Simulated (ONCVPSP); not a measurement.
# An ONCV potential for tin, from input to tests

Task: generate the file, and judge it by its errors in other configurations, its logarithmic derivatives, its ghosts and its cutoff.

Method: ONCVPSP 4.0.1.1 (patched build), PBEsol, scalar-relativistic.

### 1 Starting point

Typed settings, in words:

```json
{
  "element": "tin (Sn, Z = 50)",
  "type": "optimised norm-conserving Vanderbilt (ONCV)",
  "frozen core": "[Ar] 3d10",
  "valence charge": "22",
  "reference configuration": "4s2 4p6 4d10 5s2 5p0.5 (charge +1.5)",
  "partial waves": "4s+5s: rc 1.25 bohr, ncon 4, nbas 8, qcut 9.5 1/bohr, 2 projectors; 4p+5p: rc 1.75 bohr, ncon 4, nbas 8, qcut 13.7 1/bohr, 2 projectors; 4d: rc 1.70 bohr, ncon 4, nbas 9, qcut 9.1 1/bohr, 2 projectors, debl 2 Ha",
  "local potential": "polynomial inside 0.95 bohr (lpopt 4, dvloc0 0 Ha)",
  "core correction": "Teter function, fcfact 5, rcfact 1.75"
}
```

The nodes and maxima of the atom's own shells, from an earlier all-electron run, set the scale for the radii.

All-electron outer shells of the reference configuration (PBEsol, scalar-relativistic, ld1.x):

| shell | level (eV) | outermost node (bohr) | outermost maximum (bohr) |
| --- | --- | --- | --- |
| 3p | -711.11 | 0.14 | 0.30 |
| 3d | -486.02 | – | 0.25 |
| 4s | -146.34 | 0.40 | 0.74 |
| 4p | -102.16 | 0.41 | 0.79 |
| 4d | -38.34 | 0.39 | 0.88 |
| 5s | -21.92 | 0.98 | 1.97 |
| 5p | -13.94 | 1.08 | 2.37 |

### 2 The generation run

Contents of Sn.dat:

```
# ATOM AND REFERENCE CONFIGURATION
# atsym  z   nc   nv     iexc    psfile
  Sn 50.00    6    5  -116133      upf
#
#   n    l    f
    1    0    2.00
    2    0    2.00
    2    1    6.00
    3    0    2.00
    3    1    6.00
    3    2   10.00
    4    0    2.00
    4    1    6.00
    4    2   10.00
    5    0    2.00
    5    1    0.50
#
# PSEUDOPOTENTIAL AND OPTIMIZATION
# lmax
    2
#
#   l,   rc,      ep,       ncon, nbas, qcut
    0    1.25    0.00    4    8    9.50
    1    1.75    0.00    4    8   13.70
    2    1.70    0.00    4    9    9.10
#
# LOCAL POTENTIAL
# lloc, lpopt,  rc(5),   dvloc0
    4    4    0.95    0.00
#
# VANDERBILT-KLEINMAN-BYLANDER PROJECTORs
# l, nproj, debl
    0    2    1.80
    1    2    0.30
    2    2    2.00
#
# MODEL CORE CHARGE
# icmod, fcfact, rcfact
    3    5.00    1.75
#
# LOG DERIVATIVE ANALYSIS
# epsh1, epsh2, depsh
   -7.00    5.00    0.04
#
# OUTPUT GRID
# rlmax, drl
    6.00    0.01
#
# TEST CONFIGURATIONS
# ncnf
    4
# nvcnf
#   n    l    f
    5
    4    0    2.00
    4    1    6.00
    4    2   10.00
    5    0    2.00
    5    1    2.00
#
    5
    4    0    2.00
    4    1    6.00
    4    2   10.00
    5    0    2.00
    5    1    1.00
#
    5
    4    0    2.00
    4    1    6.00
    4    2   10.00
    5    0    2.00
    5    1    0.00
#
    5
    4    0    2.00
    4    1    6.00
    4    2   10.00
    5    0    1.00
    5    1    3.00
#
```

Command:

```
$ oncvpsp.x < Sn.dat > Sn.out
```

What the program wrote to Sn.out (without the consistency checks and plot data):

```text
ONCVPSP  (Optimized Norm-Conservinng Vanderbilt PSeudopotential)
scalar-relativistic version 4.0.1.1, modified

#   n    l    f        energy (Ha)
    1    0    2.00    -1.0661612E+03
    2    0    2.00    -1.6135549E+02
    2    1    6.00    -1.4492136E+02
    3    0    2.00    -3.1502444E+01
    3    1    6.00    -2.6132862E+01
    3    2   10.00    -1.7860781E+01
    4    0    2.00    -5.3780628E+00
    4    1    6.00    -3.7544195E+00
    4    2   10.00    -1.4090545E+00
    5    0    2.00    -8.0574838E-01
    5    1    0.50    -5.1246549E-01

Reference configufation results
  iterations    27
  all-electron total energy (Ha)   -6.17397699D+03

Begin loop to  construct optimized pseudo wave functions
and semi-local pseudopoentials for all angular momenta

Calculating optimized projector #   1

 for l=   0

    Fraction of norm inside rc  0.927893
    Optimizing pswf for qcut=   9.51 a_B^-1,  ecut=  45.22 Ha
    Residual kinetic energy error=  1.95D-05 Ha

    Energy error per electron        Cutoff
         Ha          eV             Ha
         0.01000     0.27211       28.99
         0.00100     0.02721       36.01
         0.00010     0.00272       41.36
         0.00001     0.00027       60.50

Calculating optimized projector #   2

 for l=   0

    Fraction of norm inside rc  0.065771
    Optimizing pswf for qcut=   9.51 a_B^-1,  ecut=  45.22 Ha
    Residual kinetic energy error=  1.96D-05 Ha

    Energy error per electron        Cutoff
         Ha          eV             Ha
         0.01000     0.27211       25.50
         0.00100     0.02721       34.39
         0.00010     0.00272       41.02
         0.00001     0.00027       55.23

Calculating optimized projector #   1

 for l=   1

    Fraction of norm inside rc  0.986856
    Optimizing pswf for qcut=  13.69 a_B^-1,  ecut=  93.72 Ha
    Residual kinetic energy error=  7.46D-10 Ha

    Energy error per electron        Cutoff
         Ha          eV             Ha
         0.01000     0.27211       32.53
         0.00100     0.02721       44.26
         0.00010     0.00272       53.44
         0.00001     0.00027       60.83

Calculating optimized projector #   2

 for l=   1

    Fraction of norm inside rc  0.124561
    Optimizing pswf for qcut=  13.69 a_B^-1,  ecut=  93.72 Ha
    Residual kinetic energy error=  1.63D-10 Ha

    Energy error per electron        Cutoff
         Ha          eV             Ha
         0.01000     0.27211       17.11
         0.00100     0.02721       25.95
         0.00010     0.00272       36.19
         0.00001     0.00027       45.68

   Wellstate for l =  2  n =  6
     eigenvalue =   0.5909
     asymptotic potential =   1.0909
     half-point radius =  4.9411

Calculating optimized projector #   1

 for l=   2

    Fraction of norm inside rc  0.901205
    Optimizing pswf for qcut=   9.10 a_B^-1,  ecut=  41.42 Ha
    Residual kinetic energy error=  2.23D-06 Ha

    Energy error per electron        Cutoff
         Ha          eV             Ha
         0.01000     0.27211       26.27
         0.00100     0.02721       31.62
         0.00010     0.00272       35.78
         0.00001     0.00027       39.07

Calculating optimized projector #   2

 for l=   2

    Fraction of norm inside rc  0.052286
    Optimizing pswf for qcut=   9.10 a_B^-1,  ecut=  41.42 Ha
    Residual kinetic energy error=  1.70D-06 Ha

    Energy error per electron        Cutoff
         Ha          eV             Ha
         0.01000     0.27211       21.96
         0.00100     0.02721       28.90
         0.00010     0.00272       34.24
         0.00001     0.00027       38.46

Construct Vanderbilt / Kleinmman-Bylander projectors

B matrix Hermiticity error, ll=   0
   1   2    9.0873E-04

  Orthonormal projector coefficients  1.6079E+01  2.6912E+00

B matrix Hermiticity error, ll=   1
   1   2    4.5189E-04

  Orthonormal projector coefficients  6.5989E+00  2.7952E+00

B matrix Hermiticity error, ll=   2
   1   2   -1.9583E-04

  Orthonormal projector coefficients  6.3203E+00 -1.0427E+00

Model core correction analysis
  based on d2Exc/dn_idn_j

d2excae - all-electron derivatives

   -3.435973D-02   -3.136236D-02   -2.340548D-02   -2.821870D-03
   -1.755127D-03
   -3.136248D-02   -2.964756D-02   -2.356755D-02   -3.372151D-03
   -1.894498D-03
   -2.340567D-02   -2.356765D-02   -2.225661D-02   -7.659765D-03
   -4.346482D-03
   -2.821810D-03   -3.371949D-03   -7.658701D-03   -3.282834D-02
   -3.104241D-02
   -1.755107D-03   -1.894361D-03   -4.345165D-03   -3.103850D-02
   -3.657088D-02

d2excps - pseudofunction derivatives with no core correction

   -4.034335D-02   -3.745802D-02   -2.493373D-02   -3.599287D-03
   -2.231658D-03
   -3.745824D-02   -3.558731D-02   -2.452629D-02   -4.326143D-03
   -2.484386D-03
   -2.493395D-02   -2.452639D-02   -2.433805D-02   -7.732575D-03
   -4.374786D-03
   -3.599215D-03   -4.326000D-03   -7.731513D-03   -3.291569D-02
   -3.110682D-02
   -2.231675D-03   -2.484285D-03   -4.373468D-03   -3.110290D-02
   -3.661279D-02

rms 2nd derivative error    2.533381E-03

rmatch, rhocmatch    0.5414   41.9614

Teter function model core charge with specified parameters

d2excps - pseudofunction derivatives with core correction

   -2.558349D-02   -2.399162D-02   -1.895538D-02   -2.237472D-03
   -1.302743D-03
   -2.399165D-02   -2.299303D-02   -1.906099D-02   -3.072848D-03
   -1.607247D-03
   -1.895536D-02   -1.906093D-02   -2.118692D-02   -7.306570D-03
   -4.047834D-03
   -2.237377D-03   -3.072635D-03   -7.305508D-03   -3.276523D-02
   -3.100841D-02
   -1.302694D-03   -1.607096D-03   -4.046515D-03   -3.100449D-02
   -3.654564D-02

rms 2nd derivative error    3.539526E-03

Pseudoatom total energy -215.071330

Diagnostic tests using Vanderbilt-Kleinman-Bylander pseudopotentials
  1 or more projectors used as specified by nproj input data

   l    rcore       rmatch      e in        delta e   norm test  slope test

   0   1.2509449   1.2889263  -5.3780628   0.0000052   1.0002741   1.0002665
   0   1.2509449   1.2889263  -0.8057484   0.0000191   1.0000829   1.0000677

   1   1.7592318   1.8126459  -3.7544195   0.0000037   1.0002557   1.0002375
   1   1.7592318   1.8126459  -0.5124655   0.0000047   1.0000331   1.0000242

   2   1.7073917   1.7592318  -1.4090545  -0.0000063   1.0001554   1.0001668
   2   1.7073917   1.7592318   0.5909455   0.0000238   1.0002166   1.0002166

 Testing for bound ghosts
   n   l    E NL Schr. Eq   E Basis Diag.   E Cutoff

   1   0       -5.378058       -5.378057    168.83
   2   0       -0.805729       -0.724973    168.83

   2   1       -3.754416       -3.754415     98.85
   3   1       -0.512461       -0.491270     98.85

   3   2       -1.409061       -1.409038    152.50

 Testing for highly-localized positive-energy ghosts
       l    <radius>/rc     E Basis Diag.   E Cutoff

       0        0.870667       14.834350    168.83  WARNING - GHOST(+)

Test configuration 0

   n   l     f        eae           eps        diff
   1   0  2.0000-1066.16119422
   2   0  2.0000 -161.35548522
   2   1  6.0000 -144.92135610
   3   0  2.0000  -31.50244404
   3   1  6.0000  -26.13286227
   3   2 10.0000  -17.86078060
   4   0  2.0000   -5.37806283   -5.37805764    5.18D-06
   4   1  6.0000   -3.75441953   -3.75441587    3.66D-06
   4   2 10.0000   -1.40905449   -1.40906080   -6.32D-06
   5   0  2.0000   -0.80574838   -0.80572932    1.91D-05
   5   1  0.5000   -0.51246549   -0.51246075    4.74D-06

    Total energies and differences
      AE_ref= -6.17397699D+03  AE_tst= -6.17397699D+03  dif=  0.00D+00
      PS_ref= -2.15071330D+02  PS_tst= -2.15071330D+02  dif=  6.31D-12
      PSP excitation error= -6.31D-12

Test configuration 1

   n   l     f        eae           eps        diff
   1   0  2.0000-1065.69347824
   2   0  2.0000 -160.89059943
   2   1  6.0000 -144.45613940
   3   0  2.0000  -31.03828804
   3   1  6.0000  -25.66868241
   3   2 10.0000  -17.39668670
   4   0  2.0000   -4.91501716   -4.91441631    6.01D-04
   4   1  6.0000   -3.29141499   -3.29083564    5.79D-04
   4   2 10.0000   -0.94784630   -0.94784841   -2.10D-06
   5   0  2.0000   -0.38937506   -0.38934782    2.72D-05
   5   1  2.0000   -0.13629713   -0.13628846    8.67D-06

    Total energies and differences
      AE_ref= -6.17397699D+03  AE_tst= -6.17445273D+03  dif= -4.76D-01
      PS_ref= -2.15071330D+02  PS_tst= -2.15547167D+02  dif= -4.76D-01
      PSP excitation error=  9.62D-05

Test configuration 2

   n   l     f        eae           eps        diff
   1   0  2.0000-1065.99041963
   2   0  2.0000 -161.18606604
   2   1  6.0000 -144.75178297
   3   0  2.0000  -31.33337835
   3   1  6.0000  -25.96378595
   3   2 10.0000  -17.69174331
   4   0  2.0000   -5.20958599   -5.20929506    2.91D-04
   4   1  6.0000   -3.58598489   -3.58570382    2.81D-04
   4   2 10.0000   -1.24153490   -1.24153603   -1.13D-06
   5   0  2.0000   -0.65725532   -0.65722557    2.98D-05
   5   1  1.0000   -0.37793877   -0.37792571    1.31D-05

    Total energies and differences
      AE_ref= -6.17397699D+03  AE_tst= -6.17419923D+03  dif= -2.22D-01
      PS_ref= -2.15071330D+02  PS_tst= -2.15293614D+02  dif= -2.22D-01
      PSP excitation error=  4.90D-05

Test configuration 3

   n   l     f        eae           eps        diff
   1   0  2.0000-1066.34438910
   2   0  2.0000 -161.53686060
   2   1  6.0000 -145.10293374
   3   0  2.0000  -31.68334140
   3   1  6.0000  -26.31377313
   3   2 10.0000  -18.04164109
   4   0  2.0000   -5.55811708   -5.55849698   -3.80D-04
   4   1  6.0000   -3.93439093   -3.93476213   -3.71D-04
   4   2 10.0000   -1.58772769   -1.58774737   -1.97D-05
   5   0  2.0000   -0.96138521   -0.96139060   -5.39D-06

    Total energies and differences
      AE_ref= -6.17397699D+03  AE_tst= -6.17368576D+03  dif=  2.91D-01
      PS_ref= -2.15071330D+02  PS_tst= -2.14780022D+02  dif=  2.91D-01
      PSP excitation error= -7.44D-05

Test configuration 4

   n   l     f        eae           eps        diff
   1   0  2.0000-1065.75073663
   2   0  2.0000 -160.94662665
   2   1  6.0000 -144.51208192
   3   0  2.0000  -31.09506810
   3   1  6.0000  -25.72543363
   3   2 10.0000  -17.45332886
   4   0  2.0000   -4.97198038   -4.97154780    4.33D-04
   4   1  6.0000   -3.34816865   -3.34766519    5.03D-04
   4   2 10.0000   -1.00226317   -1.00230127   -3.81D-05
   5   0  1.0000   -0.42129580   -0.42127867    1.71D-05
   5   1  3.0000   -0.15935141   -0.15934261    8.80D-06

    Total energies and differences
      AE_ref= -6.17397699D+03  AE_tst= -6.17419517D+03  dif= -2.18D-01
      PS_ref= -2.15071330D+02  PS_tst= -2.15289595D+02  dif= -2.18D-01
      PSP excitation error=  8.56D-05
```

Run time: 6.4 s. Hardware: 1 thread of Neoverse-N1, shared host.

All-electron and pseudo partial waves u(r) = r·R(r), from the program's wave files:

| r (bohr) | 4s AE | 4s PS | 4d AE | 4d PS |
| --- | --- | --- | --- | --- |
| 0.088 | 0.4743 | 0.1158 | -0.2438 | 0.0046 |
| 0.175 | -0.3225 | 0.2490 | -0.5292 | 0.0341 |
| 0.262 | -0.7314 | 0.4114 | -0.4620 | 0.1061 |
| 0.350 | -0.3712 | 0.6023 | -0.1584 | 0.2277 |
| 0.438 | 0.2552 | 0.8031 | 0.2059 | 0.3901 |
| 0.525 | 0.7919 | 0.9852 | 0.5250 | 0.5717 |
| 0.612 | 1.1327 | 1.1249 | 0.7655 | 0.7498 |
| 0.700 | 1.2823 | 1.2030 | 0.9235 | 0.9022 |
| 0.788 | 1.2865 | 1.2105 | 1.0078 | 1.0095 |
| 0.875 | 1.2015 | 1.1542 | 1.0353 | 1.0636 |
| 0.962 | 1.0705 | 1.0497 | 1.0232 | 1.0681 |
| 1.050 | 0.9213 | 0.9155 | 0.9842 | 1.0321 |
| 1.138 | 0.7740 | 0.7731 | 0.9286 | 0.9689 |
| 1.225 | 0.6400 | 0.6399 | 0.8648 | 0.8924 |
| 1.312 | 0.5221 | 0.5220 | 0.7970 | 0.8125 |
| 1.400 | 0.4205 | 0.4204 | 0.7281 | 0.7347 |
| 1.487 | 0.3366 | 0.3366 | 0.6618 | 0.6637 |
| 1.575 | 0.2669 | 0.2669 | 0.5980 | 0.5982 |
| 1.662 | 0.2111 | 0.2110 | 0.5389 | 0.5388 |
| 1.750 | 0.1656 | 0.1656 | 0.4835 | 0.4834 |
| 1.838 | 0.1295 | 0.1295 | 0.4327 | 0.4326 |
| 1.925 | 0.1012 | 0.1012 | 0.3869 | 0.3868 |
| 2.012 | 0.0789 | 0.0788 | 0.3453 | 0.3453 |
| 2.100 | 0.0611 | 0.0611 | 0.3073 | 0.3073 |
| 2.188 | 0.0473 | 0.0473 | 0.2732 | 0.2731 |
| 2.275 | 0.0366 | 0.0366 | 0.2428 | 0.2427 |

Densities times 4π (e/bohr³); a dash where the program caps the true core:

| r (bohr) | pseudo valence | true core | model core |
| --- | --- | --- | --- |
| 0.088 | 6.037 | – | 204.1 |
| 0.262 | 20.94 | – | 164.5 |
| 0.438 | 36.64 | 156.5 | 105.2 |
| 0.612 | 41 | 16.34 | 52.81 |
| 0.788 | 33.44 | 1.453 | 19.66 |
| 0.962 | 21.38 | 0.1297 | 5.12 |
| 1.138 | 11.46 | 0.01157 | 0.7513 |
| 1.312 | 5.793 | 0.001099 | 0.0325 |
| 1.487 | 3.019 | 0.0001076 | 0.002289 |
| 1.662 | 1.705 | 1.076e-05 | 0.003125 |
| 1.838 | 1.033 | 1.068e-06 | 0.0001287 |
| 2.012 | 0.6675 | 1e-07 | 0.0001615 |
| 2.188 | 0.447 | 0 | 0.0001113 |

### 3 Transferability, from the output's test configurations

Excitation and ionisation energies from 4s2 4p6 4d10 5s2 5p0.5, with the error of the potential.

| valence configuration | charge | ΔE all-electron (eV) | error AE − PS (meV) |
| --- | --- | --- | --- |
| 4s2 4p6 4d10 5s2 5p2 | 0 | -12.946 | +2.6 |
| 4s2 4p6 4d10 5s2 5p1 | +1 | -6.047 | +1.3 |
| 4s2 4p6 4d10 5s2 5p0 | +2 | 7.925 | -2.0 |
| 4s2 4p6 4d10 5s1 5p3 | 0 | -5.937 | +2.3 |

### 4 Logarithmic derivatives

Taken from the files of the generation run. The phase is arctan(r·R′/R) of the radial function R, unwrapped, with energies in Ha. A pole is an energy at which the radial function vanishes at the test radius. The pseudo phase is shifted by a multiple of π to meet the all-electron one at the reference energy. Levels narrower than the energy grid can be missing from the poles. The last column is the largest difference on the grid between −0.5 and +0.5 Ha.

| channel | radius (bohr) | reference (Ha) | poles AE | poles PS | window around the reference with phases within 0.05 rad (Ha) | largest difference near zero (rad) |
| --- | --- | --- | --- | --- | --- | --- |
| s | 1.27 | -0.81 | -4.37 | -4.37 | the whole range | 0.000 |
| p | 1.78 | -0.51 | -3.62, 3.87 | -3.62, 3.86 | the whole range | 0.000 |
| d | 1.73 | -1.41 | -0.96 | -0.96 | the whole range | 0.000 |

Phases (rad) along the scan:

| E (Ha) | s AE | s PS | p AE | p PS |
| --- | --- | --- | --- | --- |
| -6.96 | 0.580 | 0.580 | 1.362 | 1.362 |
| -6.32 | -0.388 | -0.389 | 1.342 | 1.342 |
| -5.68 | -1.163 | -1.163 | 1.315 | 1.315 |
| -5.04 | -1.437 | -1.437 | 1.269 | 1.269 |
| -4.40 | -1.566 | -1.566 | 1.142 | 1.142 |
| -3.76 | -1.647 | -1.647 | -1.361 | -1.361 |
| -3.12 | -1.708 | -1.708 | -1.778 | -1.778 |
| -2.48 | -1.763 | -1.763 | -1.887 | -1.887 |
| -1.84 | -1.819 | -1.819 | -2.007 | -2.007 |
| -1.20 | -1.881 | -1.881 | -2.219 | -2.219 |
| -0.56 | -1.960 | -1.960 | -2.719 | -2.719 |
| 0.08 | -2.069 | -2.069 | -3.650 | -3.649 |
| 0.72 | -2.232 | -2.233 | -4.207 | -4.207 |
| 1.36 | -2.503 | -2.504 | -4.434 | -4.434 |
| 2.00 | -2.947 | -2.950 | -4.550 | -4.550 |
| 2.64 | -3.492 | -3.498 | -4.622 | -4.622 |
| 3.28 | -3.906 | -3.912 | -4.673 | -4.674 |
| 3.92 | -4.154 | -4.159 | -4.716 | -4.716 |
| 4.56 | -4.303 | -4.308 | -4.755 | -4.755 |

### 5 Convergence and ghost test

From the same output: the cutoffs (Ha) at which the residual kinetic energy of the hardest occupied pseudo-wave falls to 1 and 0.1 mHa per electron are 44 Ha and 53 Ha.

The program's own ghost test: no bound ghost flagged; GHOST(+) flagged for s at 403.7 eV.

Cutoff (Ha) at which the first wave of each channel reaches a given error (Ha per electron):

| error | s | p | d |
| --- | --- | --- | --- |
| 1.0e-02 | 29.0 | 32.5 | 26.3 |
| 3.2e-03 | 32.7 | 38.7 | 29.0 |
| 1.0e-03 | 36.0 | 44.3 | 31.6 |
| 3.2e-04 | 38.7 | 49.1 | 33.7 |
| 1.0e-04 | 41.4 | 53.4 | 35.8 |
| 3.2e-05 | 44.1 | 57.3 | 37.5 |
| 1.0e-05 | 60.5 | 60.8 | 39.1 |

### 6 Results

| quantity | value |
| --- | --- |
| cutoffs for 1 and 0.1 mHa per electron, occupied waves | 44 Ha and 53 Ha |
| bound ghosts | none found |
| GHOST(+) flags | s at 404 eV |
| largest test error (AE − PS) | +2.6 meV, for 4s2 4p6 4d10 5s2 5p2 |
| largest phase difference near zero energy, channels read | 0.000 rad |
| rms error of d²Exc/dn², without and with the model core | 2.53 and 3.54 mHa |

What this shows: The worst unpolarised test, 4s2 4p6 4d10 5s2 5p2, is off by 2.6 meV on 12.9 eV; by total energies transferability rates as very good. The potential is hard: the looser tolerance needs 44 Ha. At the looser tolerance the 4p wave is the slowest; 4s needs 36 Ha. No bound ghost shows below the valence levels. Near zero energy the phases of the channels with partial waves agree within 0.001 rad. The program also flags highly localised states, GHOST(+) (s).
